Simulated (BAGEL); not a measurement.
**One shape, several levels: singlet C2H6FSi+**

Aim: a comparison of 5 runs (HF/STO-3G, B3LYP/6-31G*, B3LYP/def2-SVP, PBE0/def2-SVP, RI-MP2/def2-SVP) of singlet C2H6FSi+. 

The calculation is run with BAGEL 1.2.2.

### 1 Starting point

C2H6FSi+: 10 atoms, total charge +1, spin state singlet. SMILES of the parent species: `[CH2][SiH](C)F`. The coordinates come from a PBE0-D4/def2-TZVP relaxation. This is one conformer, not always the lowest. That shape belongs to the parent species and isn't relaxed for this state.

Bond lengths: C1–Si2 1.834 Å, Si2–C3 1.856 Å, Si2–F4 1.607 Å, C1–H5 1.086 Å, C1–H6 1.086 Å, Si2–H7 1.489 Å, C3–H8 1.092 Å, C3–H9 1.094 Å, C3–H10 1.092 Å. Some angles: C1–Si2–C3 112.1°, C1–Si2–F4 108.2°, C3–Si2–F4 109.3°, C1–Si2–H7 110.8°, C3–Si2–H7 110.4°, F4–Si2–H7 105.8°, Si2–C1–H5 122.7°, Si2–C1–H6 122.6°, Si2–C3–H8 111.2°, Si2–C3–H9 110.2°.

### 2 A single-point energy at HF/STO-3G (density fitting with qzvpp-jkfit) (run 1)

job.json reads:

```json
{ "bagel": [

{
  "title": "molecule",
  "basis": "sto-3g",
  "df_basis": "qzvpp-jkfit",
  "angstrom": true,
  "geometry": [
    { "atom": "C", "xyz": [   -1.099600,    1.283300,   -0.238500 ] },
    { "atom": "Si", "xyz": [   -0.130700,   -0.223700,   -0.630300 ] },
    { "atom": "C", "xyz": [    0.977300,   -0.727100,    0.770800 ] },
    { "atom": "F", "xyz": [   -1.162200,   -1.414600,   -0.944400 ] },
    { "atom": "H", "xyz": [   -0.725600,    2.069700,    0.410500 ] },
    { "atom": "H", "xyz": [   -2.076000,    1.479800,   -0.671100 ] },
    { "atom": "H", "xyz": [    0.663100,   -0.034300,   -1.876000 ] },
    { "atom": "H", "xyz": [    0.402600,   -0.917400,    1.680000 ] },
    { "atom": "H", "xyz": [    1.700200,    0.065500,    0.983800 ] },
    { "atom": "H", "xyz": [    1.534100,   -1.632200,    0.518200 ] }
  ]
},
{
  "title": "hf",
  "charge": 1
},
{
  "title": "print",
  "file": "orbitals.molden",
  "orbitals": true
}

]}
```

Launch:

```sh
$ BAGEL_NUM_THREADS=1 BAGEL job.json > job.out
```

Standard output:

```text
* using 1 threads per process

  ===============================================================
  ===============================================================

  *** Geometry ***

  { "atom" : "C", "xyz" : [     -2.077943,      2.425086,     -0.450700 ] },
  { "atom" : "Si", "xyz" : [     -0.246987,     -0.422732,     -1.191094 ] },
  { "atom" : "C", "xyz" : [      1.846829,     -1.374020,      1.456601 ] },
  { "atom" : "F", "xyz" : [     -2.196240,     -2.673207,     -1.784657 ] },
  { "atom" : "H", "xyz" : [     -1.371185,      3.911166,      0.775733 ] },
  { "atom" : "H", "xyz" : [     -3.923071,      2.796417,     -1.268195 ] },
  { "atom" : "H", "xyz" : [      1.253077,     -0.064818,     -3.545126 ] },
  { "atom" : "H", "xyz" : [      0.760804,     -1.733635,      3.174740 ] },
  { "atom" : "H", "xyz" : [      3.212912,      0.123777,      1.859113 ] },
  { "atom" : "H", "xyz" : [      2.899029,     -3.084411,      0.979256 ] },

  Number of auxiliary basis functions:      463

  Since a DF basis is specified, we compute 2- and 3-index integrals:
    o Being stored without compression. Storage requirement is 0.003 GB

  Number of basis functions:       30
  Number of electrons      :       41

    * METHOD: MOLECULE                             0.16

  *** RHF ***

  === Nuclear Repulsion ===
   169.2425659683

      * DIIS with orbital gradients will be used.

  === RHF iteration (sto-3g) ===
      0       -461.53473467          0.01870065           0.02
      1       -461.66284088          0.00502019           0.02
      2       -461.67216736          0.00124027           0.01
      3       -461.67314183          0.00023176           0.01
      4       -461.67318083          0.00006309           0.02
      5       -461.67318381          0.00001817           0.02
      6       -461.67318405          0.00000734           0.02
      7       -461.67318409          0.00000198           0.02
      8       -461.67318410          0.00000075           0.02
      9       -461.67318410          0.00000030           0.02
     10       -461.67318410          0.00000010           0.02
     11       -461.67318410          0.00000005           0.02
     12       -461.67318410          0.00000002           0.01
     13       -461.67318410          0.00000001           0.02
    * SCF iteration converged.

    * Permanent dipole moment:
           (    0.664447,    -2.560348,    -0.191005) a.u.

    * METHOD: HF                                   0.29

    * METHOD: PRINT                                0.00

  ===============================================================
```

Wall time 0.58 s (1 thread of Arm Neoverse V1, shared host).

### 3 A single-point energy at B3LYP/6-31G(d) (density fitting with qzvpp-jkfit, spherical functions) (run 2)

dft.json reads:

```json
{ "bagel": [

{
  "title": "molecule",
  "basis": "6-31gs.json",
  "df_basis": "qzvpp-jkfit",
  "angstrom": true,
  "geometry": [
    { "atom": "C", "xyz": [      -1.099600,       1.283300,      -0.238500 ] },
    { "atom": "Si", "xyz": [      -0.130700,      -0.223700,      -0.630300 ] },
    { "atom": "C", "xyz": [       0.977300,      -0.727100,       0.770800 ] },
    { "atom": "F", "xyz": [      -1.162200,      -1.414600,      -0.944400 ] },
    { "atom": "H", "xyz": [      -0.725600,       2.069700,       0.410500 ] },
    { "atom": "H", "xyz": [      -2.076000,       1.479800,      -0.671100 ] },
    { "atom": "H", "xyz": [       0.663100,      -0.034300,      -1.876000 ] },
    { "atom": "H", "xyz": [       0.402600,      -0.917400,       1.680000 ] },
    { "atom": "H", "xyz": [       1.700200,       0.065500,       0.983800 ] },
    { "atom": "H", "xyz": [       1.534100,      -1.632200,       0.518200 ] }
  ]
},

{
  "title": "ks",
  "xc_func": "b3lyp",
  "charge": 1
},

{
  "title": "print",
  "file": "orbitals.molden",
  "orbitals": true
}

]}
```

The basis set 6-31G* is read from a file made from the Basis Set Exchange's data (not shown).

Launch:

```sh
$ BAGEL_NUM_THREADS=1 BAGEL dft.json > dft.out
```

Standard output:

```text
* using 1 threads per process

  ===============================================================
  ===============================================================

  *** Geometry ***

  { "atom" : "C", "xyz" : [     -2.077943,      2.425086,     -0.450700 ] },
  { "atom" : "Si", "xyz" : [     -0.246987,     -0.422732,     -1.191094 ] },
  { "atom" : "C", "xyz" : [      1.846829,     -1.374020,      1.456601 ] },
  { "atom" : "F", "xyz" : [     -2.196240,     -2.673207,     -1.784657 ] },
  { "atom" : "H", "xyz" : [     -1.371185,      3.911166,      0.775733 ] },
  { "atom" : "H", "xyz" : [     -3.923071,      2.796417,     -1.268195 ] },
  { "atom" : "H", "xyz" : [      1.253077,     -0.064818,     -3.545126 ] },
  { "atom" : "H", "xyz" : [      0.760804,     -1.733635,      3.174740 ] },
  { "atom" : "H", "xyz" : [      3.212912,      0.123777,      1.859113 ] },
  { "atom" : "H", "xyz" : [      2.899029,     -3.084411,      0.979256 ] },

  Number of auxiliary basis functions:      463

  Since a DF basis is specified, we compute 2- and 3-index integrals:
    o Being stored without compression. Storage requirement is 0.019 GB

  Number of basis functions:       72
  Number of electrons      :       41

    * METHOD: MOLECULE                             0.21

  *** Kohn-Sham DFT ***

    * Removing 18144 points whose weight is below 1.00e-10
    * Grid points: 130916

  === Nuclear Repulsion ===
   169.2425659683

       - DIIS with orbital gradients will be used.

  === KS iteration (b3lyp / 6-31gs.json) ===
      0       -429.85879804          0.13822277           0.33
      1       -352.52895050          0.20133515           0.31
      2       -408.18086293          0.20363281           0.31
      3       -454.54071708          0.13289484           0.31
      4       -466.05119934          0.07342203           0.31
      5       -467.91079044          0.04317997           0.31
[... 14 lines of this table left out ...]
     20       -468.82923223          0.00000001           0.31
     21       -468.82923223          0.00000000           0.31
    * SCF iteration converged.

    * Permanent dipole moment:
           (    0.070860,    -2.171750,    -0.418081) a.u.

    * METHOD: KS                                   7.56

    * METHOD: PRINT                                0.01

  ===============================================================
```

It took 8.1 s on 1 thread of Arm Neoverse V1, shared host; peak memory 0.45 GiB.

Runs 3 to 4 aren't shown in full; the table further down has their settings and results.

### 4 A single-point energy at RI-MP2/def2-SVP (density fitting with qzvpp-jkfit) (run 5)

input.json reads:

```json
{ "bagel" : [

{
  "title" : "molecule",
  "basis" : "svp",
  "df_basis" : "qzvpp-jkfit",
  "angstrom" : true,
  "geometry" : [
    { "atom" : "C", "xyz" : [      -1.099600,       1.283300,      -0.238500 ] },
    { "atom" : "Si", "xyz" : [      -0.130700,      -0.223700,      -0.630300 ] },
    { "atom" : "C", "xyz" : [       0.977300,      -0.727100,       0.770800 ] },
    { "atom" : "F", "xyz" : [      -1.162200,      -1.414600,      -0.944400 ] },
    { "atom" : "H", "xyz" : [      -0.725600,       2.069700,       0.410500 ] },
    { "atom" : "H", "xyz" : [      -2.076000,       1.479800,      -0.671100 ] },
    { "atom" : "H", "xyz" : [       0.663100,      -0.034300,      -1.876000 ] },
    { "atom" : "H", "xyz" : [       0.402600,      -0.917400,       1.680000 ] },
    { "atom" : "H", "xyz" : [       1.700200,       0.065500,       0.983800 ] },
    { "atom" : "H", "xyz" : [       1.534100,      -1.632200,       0.518200 ] }
  ]
},

{
  "title" : "hf",
  "charge" : 1
},

{
  "title" : "mp2",
  "charge" : 1,
  "ncore" : 8
}

]}
```

Launch:

```sh
$ BAGEL_NUM_THREADS=1 BAGEL input.json > input.out
```

Standard output:

```text
* using 1 threads per process

  ===============================================================
  ===============================================================

  *** Geometry ***

  { "atom" : "C", "xyz" : [     -2.077943,      2.425086,     -0.450700 ] },
  { "atom" : "Si", "xyz" : [     -0.246987,     -0.422732,     -1.191094 ] },
  { "atom" : "C", "xyz" : [      1.846829,     -1.374020,      1.456601 ] },
[... 6 lines of this table left out ...]
  { "atom" : "H", "xyz" : [      2.899029,     -3.084411,      0.979256 ] },

  Number of auxiliary basis functions:      463

  Since a DF basis is specified, we compute 2- and 3-index integrals:
    o Being stored without compression. Storage requirement is 0.030 GB

  Number of basis functions:       90
  Number of electrons      :       41

    * METHOD: MOLECULE                             0.22

  *** RHF ***

  === Nuclear Repulsion ===
   169.2425659683

      * DIIS with orbital gradients will be used.

  === RHF iteration (svp) ===
      0       -466.86247935          0.01761438           0.06
      1       -467.01683190          0.00981829           0.06
      2       -467.07130787          0.00173191           0.06
[... 13 lines of this table left out ...]
     16       -467.07427968          0.00000001           0.05
    * SCF iteration converged.

    * Permanent dipole moment:
           (    0.463039,    -2.758851,    -0.469122) a.u.

    * METHOD: HF                                   1.09

  *** RHF ***

  === Nuclear Repulsion ===
   169.2425659683

      * DIIS with orbital gradients will be used.

  === RHF iteration (svp) ===
      0       -467.07427968          0.00000000           0.05
    * SCF iteration converged.

    * Permanent dipole moment:
           (    0.463039,    -2.758851,    -0.469122) a.u.

  === DF-MP2 calculation ===

    * freezing 8 orbitals
    * 3-index integral transformation done
    * assembly done

      MP2 correlation energy:   -0.5245489544      0.04

      MP2 total energy:       -467.5988286369

    * METHOD: MP2                                  0.16

  ===============================================================
```

Wall time 1.6 s (1 thread of Arm Neoverse V1, shared host); peak memory 0.12 GiB.

### 5 Overview of the runs

| run | level | frozen core orbitals | energy (Eh) | HOMO energy (eV) | LUMO energy (eV) | HOMO–LUMO gap (eV) | wall time |
| --- | --- | --- | --- | --- | --- | --- | --- |
| 1 | HF/STO-3G (density fitting with qzvpp-jkfit) | – | -461.673184 | -15.75 | -5.20 | 10.55 | 0.58 s |
| 2 | B3LYP/6-31G* (density fitting with qzvpp-jkfit, spherical functions) | – | -468.829232 | -14.49 | -11.68 | 2.81 | 8.1 s |
| 3 | B3LYP/def2-SVP (density fitting with qzvpp-jkfit) | – | -468.618112 | -14.62 | -11.79 | 2.83 | 9.6 s |
| 4 | PBE0/def2-SVP (density fitting with qzvpp-jkfit) | – | -468.274204 | -14.85 | -11.63 | 3.22 | 9 s |
| 5 | RI-MP2/def2-SVP (density fitting with qzvpp-jkfit) | 8 | -467.598829 | – | – | – | 1.6 s |

### 6 Summary of results

| quantity | value |
| --- | --- |
| run 5: total energy | -467.59883 Eh |
| run 5: correlation energy (8 core orbitals frozen) | -524.5 mEh |

Over runs 1, 2, 3, 4 the HOMO–LUMO gap runs from 2.81 eV (B3LYP/6-31G*) to 10.55 eV (HF/STO-3G). The two ends differ in method and basis. Totals of different functionals can't be ranked against each other. In run 1 the basis is minimal, so the values are rough. All runs together took 29 s, the longest 9.6 s.
